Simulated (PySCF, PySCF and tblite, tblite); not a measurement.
# C₁₂H₉F₃: telling isomers apart by computed NMR, part 2 of 4

PySCF and tblite. Atoms count from 0. The steps go on from the part before.

## 7. Boltzmann average, isomer B: properties at PBE0/6-31G*

Job settings and geometry (Å):

```
{"job": {"study": "conf", "smiles": "Cc1cccc2cc(C(F)(F)F)ccc12", "search": {"seed": 5379, "n_embed": 45, "ff_keep": 10, "window": 2.5, "nmax": 2, "temps": [250, 298.15, 350], "t_ref": 298.15, "order": 0.0005}, "level": {"nmr": {"xc": "PBE0", "basis": "6-31G*"}}, "kind": "conf"}, "charge": 0, "multiplicity": 1}
C     -2.916702    -1.044554    -0.659499
C     -2.000907     0.065986    -0.243569
C     -2.504139     1.314365     0.022462
C     -1.675890     2.375322     0.414546
C     -0.329859     2.186270     0.541955
C      0.236240     0.922021     0.277549
C      1.624377     0.710510     0.400055
C      2.161019    -0.521667     0.141822
C      3.633777    -0.775207     0.266792
F      4.336345     0.307799     0.627313
F      4.175969    -1.210610    -0.887612
F      3.910040    -1.726017     1.181411
C      1.340354    -1.595908    -0.249063
C     -0.006547    -1.410702    -0.374888
C     -0.602353    -0.155686    -0.119073
H     -2.862662    -1.873396     0.045088
H     -2.645557    -1.418397    -1.645973
H     -3.944598    -0.693152    -0.696896
H     -3.566179     1.490814    -0.071020
H     -2.114774     3.341543     0.613570
H      0.319100     2.994501     0.844360
H      2.256287     1.533588     0.698930
H      1.790415    -2.557164    -0.445036
H     -0.625491    -2.240497    -0.675667
```

What it wrote:

```text
conformer  sym    E(xTB)   E(DFT)   G(298.15 K)  weight  dipole/D
    1     Cs      0.000    0.000    0.000   1.0000    3.256

mean shielding (ppm) by class
class atoms           250 K   298.15 K      350 K
  0 C  0            174.744    174.744    174.744
  1 C  1             67.138     67.138     67.138
  2 C  2             72.362     72.362     72.362
  3 C  3             74.712     74.712     74.712
  4 C  4             72.967     72.967     72.967
  5 C  5             70.753     70.753     70.753
  6 C  6             73.652     73.652     73.652
  7 C  7             72.134     72.134     72.134
  8 C  8             69.354     69.354     69.354
  9 F  9,10,11      271.192    271.192    271.192
 10 C  12            77.656     77.656     77.656
 11 C  13            75.946     75.946     75.946
 12 C  14             70.13      70.13      70.13
 13 H  15,16,17      29.657     29.657     29.657
 14 H  18            24.758     24.758     24.758
 15 H  19            24.735     24.735     24.735
 16 H  20             24.49      24.49      24.49
 17 H  21            24.204     24.204     24.204
 18 H  22             24.43      24.43      24.43
 19 H  23             24.15      24.15      24.15
```

The search (ETKDG and KDG, MMFF94s, GFN2-xTB) embedded 45 structures, kept 1 distinct ones after the force field and 1 after xTB; 1 was carried on (window 2.5 kcal/mol at the search's own energies). Energies: PBE0/6-31G* with D3(BJ).

Conformer by conformer (298 K):

```tsv
no.	group	mirror pair	ΔE xTB	ΔE DFT	ΔG	weight (%)	μ (D)	A, B, C (GHz)
1	Cs	no	0.00	0.00	0.00	100.0	3.26	1.43, 0.34, 0.29
```

Energies in kcal/mol. ΔG holds xTB vibrations and rotation, symmetry numbers and mirror pairs.

Shifts against references run at the same level ($^{19}$F CFCl3 192.5, $^{1}$H TMS 32.41, $^{13}$C TMS 196.4 ppm of shielding), by class of atoms, at 298 K:

```tsv
atoms	environment	average
C1	substituted aromatic carbon	129.2
C8	CF3 carbon	127.0
C14	ring-fusion aromatic carbon	126.3
C5	ring-fusion aromatic carbon	125.6
C7	substituted aromatic carbon	124.3
C2	aromatic CH	124.0
C4	aromatic CH	123.4
C6	aromatic CH	122.7
C3	aromatic CH	121.7
C13	aromatic CH	120.4
C12	aromatic CH	118.7
C0	methyl carbon on an aromatic ring	21.6
H23	hydrogen on an aromatic CH	8.26
H21	hydrogen on an aromatic CH	8.21
H22	hydrogen on an aromatic CH	7.98
H20	hydrogen on an aromatic CH	7.92
H19	hydrogen on an aromatic CH	7.68
H18	hydrogen on an aromatic CH	7.65
H15, H16, H17	hydrogen on a methyl carbon on an aromatic ring	2.75
F9, F10, F11	fluorine of a CF3 group	-78.7
```

Effective distances for nuclear Overhauser effects, ⟨r⁻⁶⟩^(−1/6) over all pairs of two classes (Å): H20···H21 2.43; H18···H19 2.45; H22···H23 2.45; H19···H20 2.47; H15···H23 2.53; H15···H18 2.69.

## 8. GFN2-xTB relaxation, isomer C, conformer 1

Job settings and geometry (Å):

```
{"job": {"xc": "GFN2-xTB", "basis": "xTB", "kind": "relax"}, "charge": 0, "multiplicity": 1}
C     -3.140300    -0.637100    -0.016900
C     -1.884600     0.177500    -0.136100
C     -1.983700     1.535800    -0.415700
C     -0.860700     2.338300    -0.540900
C      0.400200     1.764800    -0.347100
C      0.565600     0.394700    -0.060800
C      1.853800    -0.193600     0.122800
C      3.131200     0.618500     0.019900
F      3.290300     1.183500    -1.209600
F      3.181300     1.633200     0.921700
F      4.256100    -0.119300     0.221000
C      1.953900    -1.571500     0.421600
C      0.816900    -2.354200     0.542300
C     -0.430200    -1.784100     0.350300
C     -0.599100    -0.404100     0.059100
H     -4.039700    -0.015200    -0.175400
H     -3.239500    -1.061100     0.989700
H     -3.159800    -1.438300    -0.764800
H     -2.970700     1.999000    -0.554900
H     -0.949500     3.391200    -0.753400
H      1.253400     2.438800    -0.450200
H      2.933100    -2.027100     0.564200
H      0.916200    -3.407400     0.772000
H     -1.305900    -2.442800     0.448900
```

What it wrote:

```text
step      E/eV     max force
  0   -1210.62121    1.726
  1   -1210.72478    0.658
  2   -1210.74650    0.298
  3   -1210.76145    0.263
  4   -1210.77388    0.302
  5   -1210.78052    0.211
  6   -1210.78517    0.133
  7   -1210.78772    0.119
  8   -1210.78918    0.087
  9   -1210.79000    0.070
 10   -1210.79070    0.077
 11   -1210.79130    0.072
 12   -1210.79172    0.041
 13   -1210.79201    0.037
 14   -1210.79201    0.037
 15   -1210.79214    0.031
 16   -1210.79249    0.040
 17   -1210.79261    0.040
 18   -1210.79289    0.036
 19   -1210.79306    0.031
 20   -1210.79320    0.030
 21   -1210.79332    0.023
 22   -1210.79342    0.020
 23   -1210.79349    0.019
 24   -1210.79354    0.017
 25   -1210.79358    0.013
 26   -1210.79361    0.012
 27   -1210.79363    0.009
 28   -1210.79364    0.005
 29   -1210.79365    0.004
 30   -1210.79365    0.003
```

Gain 0.172 eV; displacement 0.04 Å root mean square.

## 9. Shieldings, isomer C, conformer 1: PBE0/6-31G*

Job settings and geometry (Å):

```
{"job": {"xc": "PBE0", "basis": "6-31G*", "kind": "nmr", "pop": false}, "charge": 0, "multiplicity": 1}
C     -3.123171    -0.643771    -0.010482
C     -1.877979     0.182213    -0.126757
C     -1.965000     1.520573    -0.412326
C     -0.819698     2.317567    -0.525989
C      0.423628     1.777996    -0.354539
C      0.568218     0.406164    -0.059202
C      1.834287    -0.209593     0.130397
C      3.086126     0.613616     0.015608
F      3.234424     1.181622    -1.198048
F      3.136341     1.623999     0.906829
F      4.202772    -0.102493     0.218124
C      1.943564    -1.546120     0.418349
C      0.792604    -2.333637     0.529892
C     -0.442823    -1.776960     0.353392
C     -0.596380    -0.405810     0.056966
H     -4.001299    -0.026005    -0.179829
H     -3.202358    -1.086608     0.981482
H     -3.123837    -1.448427    -0.744594
H     -2.934882     1.975579    -0.553267
H     -0.926191     3.367973    -0.751230
H      1.292003     2.409129    -0.446358
H      2.914244    -1.995570     0.559854
H      0.893409    -3.383708     0.756767
H     -1.319735    -2.397965     0.442516
```

What it wrote:

```text
coarse grid: 21872 points
cycle   1  E = -761.3236788086  dE =  2.950e+00  |g| = 9.648e-01  |ddm| = 5.389e+00
cycle   2  E = -761.1652104342  dE =  1.585e-01  |g| = 1.399e+00  |ddm| = 1.739e+00
cycle   3  E = -761.4987905819  dE = -3.336e-01  |g| = 1.390e-01  |ddm| = 1.079e+00
cycle   4  E = -761.5026348619  dE = -3.844e-03  |g| = 7.300e-02  |ddm| = 2.405e-01
cycle   5  E = -761.5039551113  dE = -1.320e-03  |g| = 2.576e-02  |ddm| = 1.022e-01
cycle   6  E = -761.5041309236  dE = -1.758e-04  |g| = 4.781e-03  |ddm| = 3.279e-02
cycle   7  E = -761.5041362118  dE = -5.288e-06  |g| = 1.834e-03  |ddm| = 7.112e-03
final grid: 217656 points
cycle   8  E = -761.4176079645  dE = -7.700e-05  |g| = 9.918e-03  |ddm| = 6.054e-02
cycle   9  E = -761.4175973745  dE =  1.059e-05  |g| = 1.247e-02  |ddm| = 2.440e-02
cycle  10  E = -761.4176322337  dE = -3.486e-05  |g| = 2.056e-03  |ddm| = 1.428e-02
cycle  11  E = -761.4176332818  dE = -1.048e-06  |g| = 4.758e-04  |ddm| = 2.593e-03
cycle  12  E = -761.4176333340  dE = -5.215e-08  |g| = 1.903e-04  |ddm| = 6.417e-04
cycle  13  E = -761.4176333414  dE = -7.409e-09  |g| = 5.159e-05  |ddm| = 2.371e-04
cycle  14  E = -761.4176333420  dE = -5.907e-10  |g| = 2.338e-05  |ddm| = 8.413e-05
converged SCF energy = -761.4176333420

GIAO shielding tensors (ppm)
atom      isotropic    diamagn.    paramagn.     s11        s22        s33       span
  0 C      174.428     253.335     -78.908    159.868    170.896    192.520     32.652
  1 C       67.000     253.731    -186.731    -19.561     40.198    180.363    199.924
  2 C       73.357     260.962    -187.605    -17.582     68.463    169.188    186.770
  3 C       73.878     259.960    -186.082    -22.493     59.906    184.222    206.714
  4 C       76.482     265.572    -189.090    -13.652     60.510    182.586    196.237
  5 C       72.676     256.103    -183.426      2.220     13.281    202.528    200.308
  6 C       72.804     261.286    -188.482     -6.000     61.479    162.935    168.935
  7 C       69.179     246.753    -177.574     64.067     66.046     77.424     13.357
  8 F      259.836     476.735    -216.900    184.562    258.983    335.962    151.400
  9 F      259.790     476.728    -216.938    184.456    258.941    335.975    151.519
 10 F      283.523     468.848    -185.325    211.010    279.974    359.585    148.576
 11 C       75.839     261.168    -185.329    -16.229     56.358    187.388    203.617
 12 C       77.407     259.609    -182.202    -15.956     62.511    185.666    201.622
 13 C       72.910     264.715    -191.805    -21.666     57.458    182.939    204.605
 14 C       70.825     255.593    -184.768      3.684      8.806    199.985    196.302
 15 H       30.022      29.586       0.436     24.236     30.292     35.537     11.302
 16 H       29.475      31.106      -1.631     23.989     29.299     35.136     11.147
 17 H       29.475      31.097      -1.622     24.001     29.282     35.141     11.141
 18 H       24.795      30.182      -5.387     19.786     25.159     29.441      9.655
 19 H       24.671      29.208      -4.537     19.860     25.719     28.435      8.575
 20 H       23.901      32.804      -8.903     17.069     23.086     31.546     14.478
 21 H       24.381      29.345      -4.964     18.604     24.285     30.253     11.649
 22 H       24.663      29.025      -4.363     19.632     26.197     28.160      8.528
 23 H       24.059      33.428      -9.369     17.753     23.771     30.654     12.901
```

It took 59 s on 1 thread of Arm Neoverse V1, shared host; peak memory 1.2 GiB.

In short: HOMO -6.35 eV, LUMO -1.33 eV; dipole 3.03 D.

## 10. Averages, isomer C: properties at PBE0/6-31G*

Job settings and geometry (Å):

```
{"job": {"study": "conf", "smiles": "Cc1cccc2c(C(F)(F)F)cccc12", "search": {"seed": 5379, "n_embed": 45, "ff_keep": 10, "window": 2.5, "nmax": 2, "temps": [250, 298.15, 350], "t_ref": 298.15, "order": 0.0005}, "level": {"nmr": {"xc": "PBE0", "basis": "6-31G*"}}, "kind": "conf"}, "charge": 0, "multiplicity": 1}
C     -3.123171    -0.643771    -0.010482
C     -1.877979     0.182213    -0.126757
C     -1.965000     1.520573    -0.412326
C     -0.819698     2.317567    -0.525989
C      0.423628     1.777996    -0.354539
C      0.568218     0.406164    -0.059202
C      1.834287    -0.209593     0.130397
C      3.086126     0.613616     0.015608
F      3.234424     1.181622    -1.198048
F      3.136341     1.623999     0.906829
F      4.202772    -0.102493     0.218124
C      1.943564    -1.546120     0.418349
C      0.792604    -2.333637     0.529892
C     -0.442823    -1.776960     0.353392
C     -0.596380    -0.405810     0.056966
H     -4.001299    -0.026005    -0.179829
H     -3.202358    -1.086608     0.981482
H     -3.123837    -1.448427    -0.744594
H     -2.934882     1.975579    -0.553267
H     -0.926191     3.367973    -0.751230
H      1.292003     2.409129    -0.446358
H      2.914244    -1.995570     0.559854
H      0.893409    -3.383708     0.756767
H     -1.319735    -2.397965     0.442516
```

What it wrote:

```text
conformer  sym    E(xTB)   E(DFT)   G(298.15 K)  weight  dipole/D
    1     Cs      0.000    0.000    0.000   1.0000    3.027

mean shielding (ppm) by class
class atoms           250 K   298.15 K      350 K
  0 C  0            174.428    174.428    174.428
  1 C  1               67.0       67.0       67.0
  2 C  2             73.356     73.356     73.356
  3 C  3             73.878     73.878     73.878
  4 C  4             76.481     76.481     76.481
  5 C  5             72.676     72.676     72.676
  6 C  6             72.804     72.804     72.804
  7 C  7             69.179     69.179     69.179
  8 F  8,9,10       267.716    267.716    267.716
  9 C  11            75.839     75.839     75.839
 10 C  12            77.407     77.407     77.407
 11 C  13             72.91      72.91      72.91
 12 C  14            70.825     70.825     70.825
 13 H  15,16,17      29.657     29.657     29.657
 14 H  18            24.795     24.795     24.795
 15 H  19            24.671     24.671     24.671
 16 H  20            23.901     23.901     23.901
 17 H  21            24.381     24.381     24.381
 18 H  22            24.663     24.663     24.663
 19 H  23            24.059     24.059     24.059
```

The search (ETKDG and KDG, MMFF94s, GFN2-xTB) embedded 45 structures, kept 1 distinct ones after the force field and 1 after xTB; 1 was carried on (window 2.5 kcal/mol at the search's own energies). Energies: PBE0/6-31G* with D3(BJ).

The conformers at 298 K:

```tsv
no.	group	mirror pair	ΔE xTB	ΔE DFT	ΔG	weight (%)	μ (D)	A, B, C (GHz)
1	Cs	no	0.00	0.00	0.00	100.0	3.03	1.14, 0.46, 0.35
```

Energies in kcal/mol. ΔG holds xTB vibrations and rotation, symmetry numbers and mirror pairs.

Shifts against references run at the same level ($^{19}$F CFCl3 192.5, $^{1}$H TMS 32.41, $^{13}$C TMS 196.4 ppm of shielding), by class of atoms, at 298 K:

```tsv
atoms	environment	average
C1	substituted aromatic carbon	129.4
C7	CF3 carbon	127.2
C14	ring-fusion aromatic carbon	125.6
C5	ring-fusion aromatic carbon	123.7
C6	substituted aromatic carbon	123.6
C13	aromatic CH	123.5
C2	aromatic CH	123.0
C3	aromatic CH	122.5
C11	aromatic CH	120.5
C4	aromatic CH	119.9
C12	aromatic CH	119.0
C0	methyl carbon on an aromatic ring	22.0
H20	hydrogen on an aromatic CH	8.51
H23	hydrogen on an aromatic CH	8.35
H21	hydrogen on an aromatic CH	8.03
H22	hydrogen on an aromatic CH	7.75
H19	hydrogen on an aromatic CH	7.74
H18	hydrogen on an aromatic CH	7.62
H15, H16, H17	hydrogen on a methyl carbon on an aromatic ring	2.75
F8, F9, F10	fluorine of a CF3 group	-75.2
```

Effective distances for nuclear Overhauser effects, ⟨r⁻⁶⟩^(−1/6) over all pairs of two classes (Å): H19···H20 2.44; H22···H23 2.44; H18···H19 2.45; H21···H22 2.46; H15···H23 2.51; H15···H18 2.69.

## 11. GFN2-xTB relaxation, isomer D, conformer 1

Job settings and geometry (Å):

```
{"job": {"xc": "GFN2-xTB", "basis": "xTB", "kind": "relax"}, "charge": 0, "multiplicity": 1}
C      3.209300    -1.164500    -0.801300
C      2.048400    -0.297000    -0.368500
C      2.267500     1.031300    -0.019200
C      1.180400     1.842500     0.348400
C     -0.125000     1.319500     0.405900
C     -1.194300     2.147100     0.781400
C     -2.491400     1.664900     0.825200
C     -2.740300     0.343500     0.491200
C     -1.695800    -0.522900     0.096000
C     -2.035600    -1.950100    -0.262300
F     -1.692700    -2.267400    -1.549400
F     -3.363700    -2.248300    -0.162100
F     -1.401900    -2.856900     0.536100
C     -0.361100    -0.031500     0.044800
C      0.745700    -0.808900    -0.331600
H      3.294800    -1.124300    -1.877500
H      4.141400    -0.819900    -0.347800
H      3.048400    -2.206700    -0.491000
H      3.256400     1.468000    -0.045800
H      1.377600     2.875200     0.625800
H     -1.013100     3.193100     1.058800
H     -3.308000     2.318100     1.131400
H     -3.766200    -0.018200     0.539500
H      0.607300    -1.866900    -0.620300
```

What it wrote:

```text
step      E/eV     max force
  0   -1210.66173    1.898
  1   -1210.78638    0.764
  2   -1210.80721    0.296
  3   -1210.81739    0.230
  4   -1210.82728    0.215
  5   -1210.83148    0.183
  6   -1210.83572    0.116
  7   -1210.83876    0.145
  8   -1210.84072    0.107
  9   -1210.84166    0.089
 10   -1210.84227    0.065
 11   -1210.84270    0.058
 12   -1210.84302    0.042
 13   -1210.84328    0.042
 14   -1210.84357    0.055
 15   -1210.84397    0.071
 16   -1210.84445    0.061
 17   -1210.84488    0.048
 18   -1210.84518    0.029
 19   -1210.84518    0.029
 20   -1210.84529    0.027
 21   -1210.84548    0.020
 22   -1210.84553    0.017
 23   -1210.84562    0.019
 24   -1210.84568    0.021
 25   -1210.84574    0.021
 26   -1210.84580    0.020
 27   -1210.84587    0.019
 28   -1210.84593    0.023
 29   -1210.84599    0.019
 30   -1210.84604    0.018
 31   -1210.84609    0.016
 32   -1210.84614    0.014
 33   -1210.84618    0.012
 34   -1210.84622    0.012
 35   -1210.84625    0.013
 36   -1210.84629    0.015
 37   -1210.84633    0.015
 38   -1210.84635    0.011
 39   -1210.84637    0.009
 40   -1210.84639    0.009
 41   -1210.84641    0.011
 42   -1210.84643    0.009
 43   -1210.84644    0.010
 44   -1210.84646    0.011
 45   -1210.84647    0.012
 46   -1210.84650    0.014
 47   -1210.84653    0.019
 48   -1210.84657    0.020
 49   -1210.84662    0.015
 50   -1210.84668    0.016
 51   -1210.84675    0.018
 52   -1210.84682    0.019
 53   -1210.84693    0.022
 54   -1210.84705    0.025
 55   -1210.84721    0.026
 56   -1210.84739    0.029
 57   -1210.84757    0.037
 58   -1210.84776    0.037
 59   -1210.84800    0.041
 60   -1210.84812    0.049
 61   -1210.84834    0.087
 62   -1210.84866    0.028
 63   -1210.84884    0.026
 64   -1210.84918    0.068
 65   -1210.84939    0.028
 66   -1210.84961    0.025
 67   -1210.84994    0.053
 68   -1210.85011    0.023
 69   -1210.85022    0.023
 70   -1210.85046    0.039
 71   -1210.85056    0.025
 72   -1210.85070    0.022
 73   -1210.85083    0.019
 74   -1210.85093    0.019
 75   -1210.85101    0.022
 76   -1210.85107    0.022
 77   -1210.85112    0.021
 78   -1210.85117    0.017
 79   -1210.85126    0.023
 80   -1210.85132    0.022
 81   -1210.85139    0.019
 82   -1210.85145    0.016
 83   -1210.85154    0.021
 84   -1210.85165    0.027
 85   -1210.85174    0.027
 86   -1210.85176    0.049
 87   -1210.85190    0.028
 88   -1210.85198    0.019
 89   -1210.85209    0.016
 90   -1210.85216    0.013
 91   -1210.85220    0.010
 92   -1210.85222    0.009
 93   -1210.85223    0.009
 94   -1210.85224    0.008
 95   -1210.85224    0.006
 96   -1210.85225    0.004
 97   -1210.85225    0.004
```

The energy fell by 0.191 eV, and the atoms moved 0.21 Å (root mean square).

[end of part 2 of 4]
